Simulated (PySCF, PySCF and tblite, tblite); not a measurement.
# C₆H₁₄N+: a path driven as ring inversion, and NMR exchange, part 3 of 3

PySCF and tblite. Atoms count from 0. Earlier steps stand in the parts before.

## Step 17: Shieldings, end: LC-wPBE/pcSseg-1 in cyclohexane

What the job is given:

```
{"job": {"kind": "nmr", "xc": "LC-wPBE", "basis": "pcSseg-1", "solvent": "cyclohexane", "pop": false}, "charge": 1, "multiplicity": 1}
C      1.828308    -0.071468     0.899586
N      1.074329     0.005526    -0.364940
C      0.217326    -1.193019    -0.599496
C     -0.973235    -1.235814     0.349569
C     -1.801104     0.038867     0.218169
C     -0.919547     1.258215     0.470132
C      0.270252     1.256866    -0.480847
H      2.483658     0.792361     0.994471
H      1.149787    -0.090378     1.747435
H      2.434653    -0.975157     0.916119
H      1.769108     0.026697    -1.117809
H     -0.144676    -1.145104    -1.629225
H      0.833339    -2.087389    -0.489742
H     -1.579203    -2.103782     0.091100
H     -0.644076    -1.368900     1.380200
H     -2.231913     0.096502    -0.782713
H     -2.623662     0.022215     0.930735
H     -1.487330     2.172173     0.298357
H     -0.587196     1.276981     1.508100
H      0.923677     2.109131    -0.285692
H     -0.090794     1.324782    -1.509746
```

Log:

```text
coarse grid: 16264 points
cycle   1  E = -291.3122817682  dE =  1.618e+00  |g| = 4.771e-01  |ddm| = 3.758e+00
cycle   2  E = -291.3450912757  dE = -3.281e-02  |g| = 4.144e-01  |ddm| = 7.341e-01
cycle   3  E = -291.3783744709  dE = -3.328e-02  |g| = 4.768e-02  |ddm| = 2.372e-01
cycle   4  E = -291.3789350633  dE = -5.606e-04  |g| = 1.945e-02  |ddm| = 6.547e-02
cycle   5  E = -291.3790214945  dE = -8.643e-05  |g| = 3.513e-03  |ddm| = 1.691e-02
cycle   6  E = -291.3790248366  dE = -3.342e-06  |g| = 6.021e-04  |ddm| = 4.522e-03
final grid: 153448 points
cycle   7  E = -291.4296912103  dE = -7.677e-05  |g| = 5.453e-03  |ddm| = 3.376e-02
cycle   8  E = -291.4296952085  dE = -3.998e-06  |g| = 3.919e-03  |ddm| = 7.720e-03
cycle   9  E = -291.4296987554  dE = -3.547e-06  |g| = 4.061e-04  |ddm| = 2.689e-03
cycle  10  E = -291.4296987927  dE = -3.721e-08  |g| = 2.359e-04  |ddm| = 6.272e-04
cycle  11  E = -291.4296988037  dE = -1.107e-08  |g| = 4.383e-05  |ddm| = 1.868e-04
cycle  12  E = -291.4296988042  dE = -4.811e-10  |g| = 8.548e-06  |ddm| = 5.484e-05
converged SCF energy = -291.4296988042

GIAO shielding tensors (ppm)
atom      isotropic    diamagn.    paramagn.     s11        s22        s33       span
  0 C      151.787     248.206     -96.419    118.459    144.697    192.204     73.745
  1 N      212.171     324.778    -112.607    208.508    209.874    218.132      9.624
  2 C      136.202     249.755    -113.554    119.407    121.253    167.945     48.538
  3 C      171.226     248.660     -77.434    164.652    168.815    180.211     15.559
  4 C      167.784     247.598     -79.815    164.463    164.760    174.129      9.666
  5 C      171.245     248.677     -77.432    164.634    168.822    180.281     15.648
  6 C      136.296     249.680    -113.384    119.540    121.359    167.989     48.449
  7 H       28.794      28.468       0.326     24.061     25.953     36.368     12.306
  8 H       28.083      30.401      -2.318     23.639     27.976     32.633      8.994
  9 H       28.800      28.505       0.295     24.063     25.982     36.356     12.294
 10 H       27.019      31.265      -4.245     20.670     22.006     38.381     17.711
 11 H       28.411      31.216      -2.804     24.019     26.496     34.720     10.701
 12 H       28.349      30.571      -2.222     23.371     26.896     34.780     11.410
 13 H       29.761      29.304       0.457     24.395     26.727     38.161     13.766
 14 H       29.785      31.165      -1.380     25.892     28.173     35.289      9.397
 15 H       30.216      30.448      -0.232     26.101     27.609     36.938     10.837
 16 H       29.671      29.001       0.670     24.658     26.778     37.577     12.919
 17 H       29.761      29.268       0.493     24.395     26.728     38.161     13.765
 18 H       29.788      31.148      -1.360     25.888     28.182     35.294      9.406
 19 H       28.351      30.515      -2.164     23.371     26.897     34.785     11.414
 20 H       28.410      31.171      -2.761     24.014     26.494     34.723     10.709
```

Run time: 36 s. Hardware: 1 thread of Intel Xeon Platinum 8488C, shared host; peak memory 1 GiB.

This run: HOMO -14.27 eV, LUMO 0.74 eV.

## Step 18: Single-point energy, saddle of leg 1: LC-wPBE/pcSseg-1 in cyclohexane

What the job is given:

```
{"job": {"kind": "sp", "xc": "LC-wPBE", "basis": "pcSseg-1", "solvent": "cyclohexane", "pop": false}, "charge": 1, "multiplicity": 1}
C      2.368634    -0.083916    -0.215591
N      0.902182    -0.031406    -0.315660
C      0.234597    -1.171735     0.356325
C     -1.167074    -1.293597    -0.213580
C     -1.961944     0.022835    -0.135041
C     -1.175325     1.298499     0.245974
C      0.363784     1.229617     0.240563
H      2.814144     0.782739    -0.701035
H      2.665384    -0.090708     0.832030
H      2.746415    -0.986092    -0.693449
H      0.639868    -0.077111    -1.307781
H      0.799523    -2.087175     0.172909
H      0.218173    -0.978600     1.430259
H     -1.090155    -1.618500    -1.253958
H     -1.696921    -2.080484     0.320840
H     -2.444301     0.183654    -1.098368
H     -2.766088    -0.092719     0.589241
H     -1.489611     2.095598    -0.426530
H     -1.481005     1.606615     1.244798
H      0.745541     1.309616     1.260792
H      0.774181     2.062871    -0.332737
```

Log:

```text
coarse grid: 16264 points
cycle   1  E = -291.2975800719  dE =  1.588e+00  |g| = 4.743e-01  |ddm| = 3.766e+00
cycle   2  E = -291.3304972178  dE = -3.292e-02  |g| = 4.092e-01  |ddm| = 7.386e-01
cycle   3  E = -291.3630193057  dE = -3.252e-02  |g| = 4.727e-02  |ddm| = 2.402e-01
cycle   4  E = -291.3635745395  dE = -5.552e-04  |g| = 1.980e-02  |ddm| = 6.604e-02
cycle   5  E = -291.3636644333  dE = -8.989e-05  |g| = 3.244e-03  |ddm| = 1.734e-02
cycle   6  E = -291.3636673572  dE = -2.924e-06  |g| = 7.041e-04  |ddm| = 4.800e-03
final grid: 153448 points
cycle   7  E = -291.4148070897  dE = -7.088e-05  |g| = 5.528e-03  |ddm| = 3.100e-02
cycle   8  E = -291.4148113706  dE = -4.281e-06  |g| = 3.843e-03  |ddm| = 7.160e-03
cycle   9  E = -291.4148147688  dE = -3.398e-06  |g| = 4.202e-04  |ddm| = 2.723e-03
cycle  10  E = -291.4148148023  dE = -3.354e-08  |g| = 2.495e-04  |ddm| = 5.100e-04
cycle  11  E = -291.4148148149  dE = -1.255e-08  |g| = 3.354e-05  |ddm| = 1.822e-04
cycle  12  E = -291.4148148152  dE = -3.170e-10  |g| = 1.048e-05  |ddm| = 5.193e-05
converged SCF energy = -291.4148148152
```

Run time: 16 s. Hardware: 1 thread of Intel Xeon Platinum 8488C, shared host; peak memory 0.78 GiB.

This run: HOMO -13.79 eV, LUMO 0.73 eV.

Single-point energy, minimum 1: LC-wPBE/pcSseg-1 in cyclohexane:

What the job is given:

```
{"job": {"kind": "sp", "xc": "LC-wPBE", "basis": "pcSseg-1", "solvent": "cyclohexane", "pop": false}, "charge": 1, "multiplicity": 1}
C      2.331704    -0.063983    -0.133797
N      0.863683    -0.025408    -0.209181
C      0.219054    -1.154196     0.505760
C     -1.240169    -1.276796     0.056017
C     -1.827142     0.102255    -0.276843
C     -1.175208     1.165476     0.601066
C      0.321391     1.271974     0.286510
H      2.757806     0.800239    -0.640609
H      2.646526    -0.051189     0.908547
H      2.712075    -0.969204    -0.603898
H      0.589364    -0.116602    -1.193031
H      0.764845    -2.074594     0.293378
H      0.292116    -0.954075     1.575889
H     -1.316506    -1.930539    -0.813226
H     -1.808762    -1.742454     0.859850
H     -1.676444     0.348441    -1.330393
H     -2.901879     0.093337    -0.107765
H     -1.642573     2.134586     0.434999
H     -1.330426     0.905915     1.648224
H      0.878273     1.552246     1.182257
H      0.503775     2.027562    -0.479620
```

Log:

```text
coarse grid: 16264 points
cycle   1  E = -291.3054452612  dE =  1.611e+00  |g| = 4.753e-01  |ddm| = 3.770e+00
cycle   2  E = -291.3382032562  dE = -3.276e-02  |g| = 4.112e-01  |ddm| = 7.487e-01
cycle   3  E = -291.3710288057  dE = -3.283e-02  |g| = 4.741e-02  |ddm| = 2.398e-01
cycle   4  E = -291.3715810257  dE = -5.522e-04  |g| = 1.996e-02  |ddm| = 6.559e-02
cycle   5  E = -291.3716719127  dE = -9.089e-05  |g| = 3.228e-03  |ddm| = 1.750e-02
cycle   6  E = -291.3716747841  dE = -2.871e-06  |g| = 6.843e-04  |ddm| = 4.597e-03
final grid: 153448 points
cycle   7  E = -291.4230658098  dE = -7.392e-05  |g| = 5.508e-03  |ddm| = 3.233e-02
cycle   8  E = -291.4230700880  dE = -4.278e-06  |g| = 3.867e-03  |ddm| = 7.348e-03
cycle   9  E = -291.4230734919  dE = -3.404e-06  |g| = 4.347e-04  |ddm| = 2.749e-03
cycle  10  E = -291.4230735295  dE = -3.761e-08  |g| = 2.537e-04  |ddm| = 5.583e-04
cycle  11  E = -291.4230735426  dE = -1.316e-08  |g| = 3.711e-05  |ddm| = 1.943e-04
cycle  12  E = -291.4230735430  dE = -3.793e-10  |g| = 1.124e-05  |ddm| = 5.532e-05
converged SCF energy = -291.4230735430
```

It took 18 s on 1 thread of Intel Xeon Platinum 8488C, shared host; peak memory 0.78 GiB.

In short: HOMO -14.18 eV, LUMO 0.72 eV.

## Step 19: Second level: LC-wPBE/pcSseg-1 + D3(BJ), IEF-PCM cyclohexane

What the job is given:

```
{"job": {"smiles": "C[NH+]1CCCCC1", "charge": 1, "mult": 1, "motion": "ring", "what": "6-membered ring", "atoms": [1, 2, 3, 4, 5, 6], "ring": [1, 2, 3, 4, 5, 6], "study": "path", "level": {"kind": "nmr", "xc": "LC-wPBE", "basis": "pcSseg-1", "solvent": "cyclohexane", "wide": true}, "fields": [100, 300, 500], "first": 3, "seed": 31, "kind": "pathvar"}, "charge": 1, "multiplicity": 1}
C      2.372174    -0.049010     0.091521
N      0.929354     0.001798    -0.193079
C      0.233770    -1.236077     0.245966
C     -1.227332    -1.202865    -0.183791
C     -1.923504     0.023883     0.398323
C     -1.173173     1.286594    -0.015352
C      0.286909     1.198519     0.410282
H      2.862455     0.852341    -0.271815
H      2.531627    -0.125486     1.165809
H      2.824249    -0.912906    -0.392479
H      0.798328     0.073337    -1.209280
H      0.743806    -2.098467    -0.187476
H      0.308904    -1.296519     1.333728
H     -1.294800    -1.188411    -1.273891
H     -1.714900    -2.113509     0.161948
H     -2.951127     0.070384     0.042798
H     -1.952637    -0.049199     1.486314
H     -1.238483     1.422638    -1.097208
H     -1.621616     2.162459     0.451798
H      0.362046     1.109059     1.496044
H      0.835029     2.088381     0.094875
```

Log:

```text
stationary points (kcal/mol above the start)
  n  kind          group   xTB      DFT    lowest mode
  0  minimum      Cs       0.00     0.00     151.0
  1  saddle       C1      10.72    11.27    -229.5
  2  intermediate C1       5.34     5.91     105.7
  3  saddle       C1      13.70    13.38    -162.3
  4  minimum      Cs       2.68     1.41     166.8

GFN2-xTB energies: T/K, barrier G, reaction G (kcal/mol), k forward, k back (1/s)
 150.00    13.69     2.92   7.12e-08    0.00129
 200.00    13.71     2.94     0.0088       14.2
 250.00    13.75     2.95       9.85   3.74e+03
 298.15    13.83     2.97        907   1.36e+05
 350.00    13.93     2.99    2.9e+04   2.13e+06
 400.00    14.05     3.01   3.47e+05   1.52e+07
 500.00    14.33     3.05   1.09e+07   2.34e+08

PBE0/pcSseg-1 + D3(BJ), IEF-PCM cyclohexane energies: T/K, barrier G, reaction G (kcal/mol), k forward, k back (1/s)
 150.00    13.39     1.82   1.94e-07   8.67e-05
 200.00    13.41     1.83     0.0186       1.86
 250.00    13.45     1.85       17.7        731
 298.15    13.53     1.86   1.47e+03   3.41e+04
 350.00    13.63     1.88    4.3e+04   6.46e+05
 400.00    13.75     1.90   4.81e+05   5.28e+06
 500.00    14.03     1.94   1.37e+07   9.73e+07

LC-wPBE/pcSseg-1 + D3(BJ), IEF-PCM cyclohexane energies: T/K, barrier G, reaction G (kcal/mol), k forward, k back (1/s)
 150.00    13.36     1.66   2.11e-07   5.46e-05
 200.00    13.38     1.67     0.0198       1.32
 250.00    13.43     1.69       18.7        556
 298.15    13.50     1.70   1.54e+03   2.72e+04
 350.00    13.60     1.72    4.5e+04   5.34e+05
 400.00    13.72     1.74   5.02e+05   4.49e+06
 500.00    14.01     1.78   1.43e+07   8.59e+07
```

Wall time 4.5 min (1 thread of Intel Xeon Platinum 8488C, shared host); peak memory 1.1 GiB. This counts the runs that the step sums up.

Barriers by level (kcal/mol; entropies in cal/(mol K)). Zero-point and thermal terms come from xTB in every row. ΔG‡ leaves symmetry out; the rate counts equivalent paths (a factor of 2) and all 2 saddles; effective ΔG‡, where given, is the barrier that would give that rate by Eyring's equation alone:

```csv
level,ΔE‡,with zero-point,ΔH‡,ΔS‡,ΔG‡ (298 K),ΔE of reaction,k at 298 K (1/s),effective ΔG‡
GFN2-xTB,13.70,13.81,13.55,-0.9,13.83,2.68,9.1e+02,13.42
"PBE0/pcSseg-1 + D3(BJ), IEF-PCM cyclohexane",13.40,13.51,13.25,-0.9,13.53,1.57,1.5e+03,13.13
"LC-wPBE/pcSseg-1 + D3(BJ), IEF-PCM cyclohexane",13.37,13.48,13.22,-0.9,13.50,1.41,1.5e+03,13.11
```

## Step 20: Outcome

This closing draws on all 3 parts.

| quantity | value |
| --- | --- |
| barrier (PBE0/pcSseg-1 + D3(BJ), IEF-PCM cyclohexane) | ΔE‡ 13.4, ΔG‡(298 K) 13.5 kcal/mol |
| barrier (GFN2-xTB) | ΔE‡ 13.7 kcal/mol |
| rate at 298 K | 1.5e+03 s⁻¹ |
| end of the path | 1.6 kcal/mol from the start |

In words: The barrier is 13.4 kcal/mol at the DFT level (xTB: 13.7); with thermal terms and the count of paths the DFT value gives a rate of 1.5e+03 s⁻¹ at 298 K. An error of 1.4 kcal/mol changes that rate tenfold.
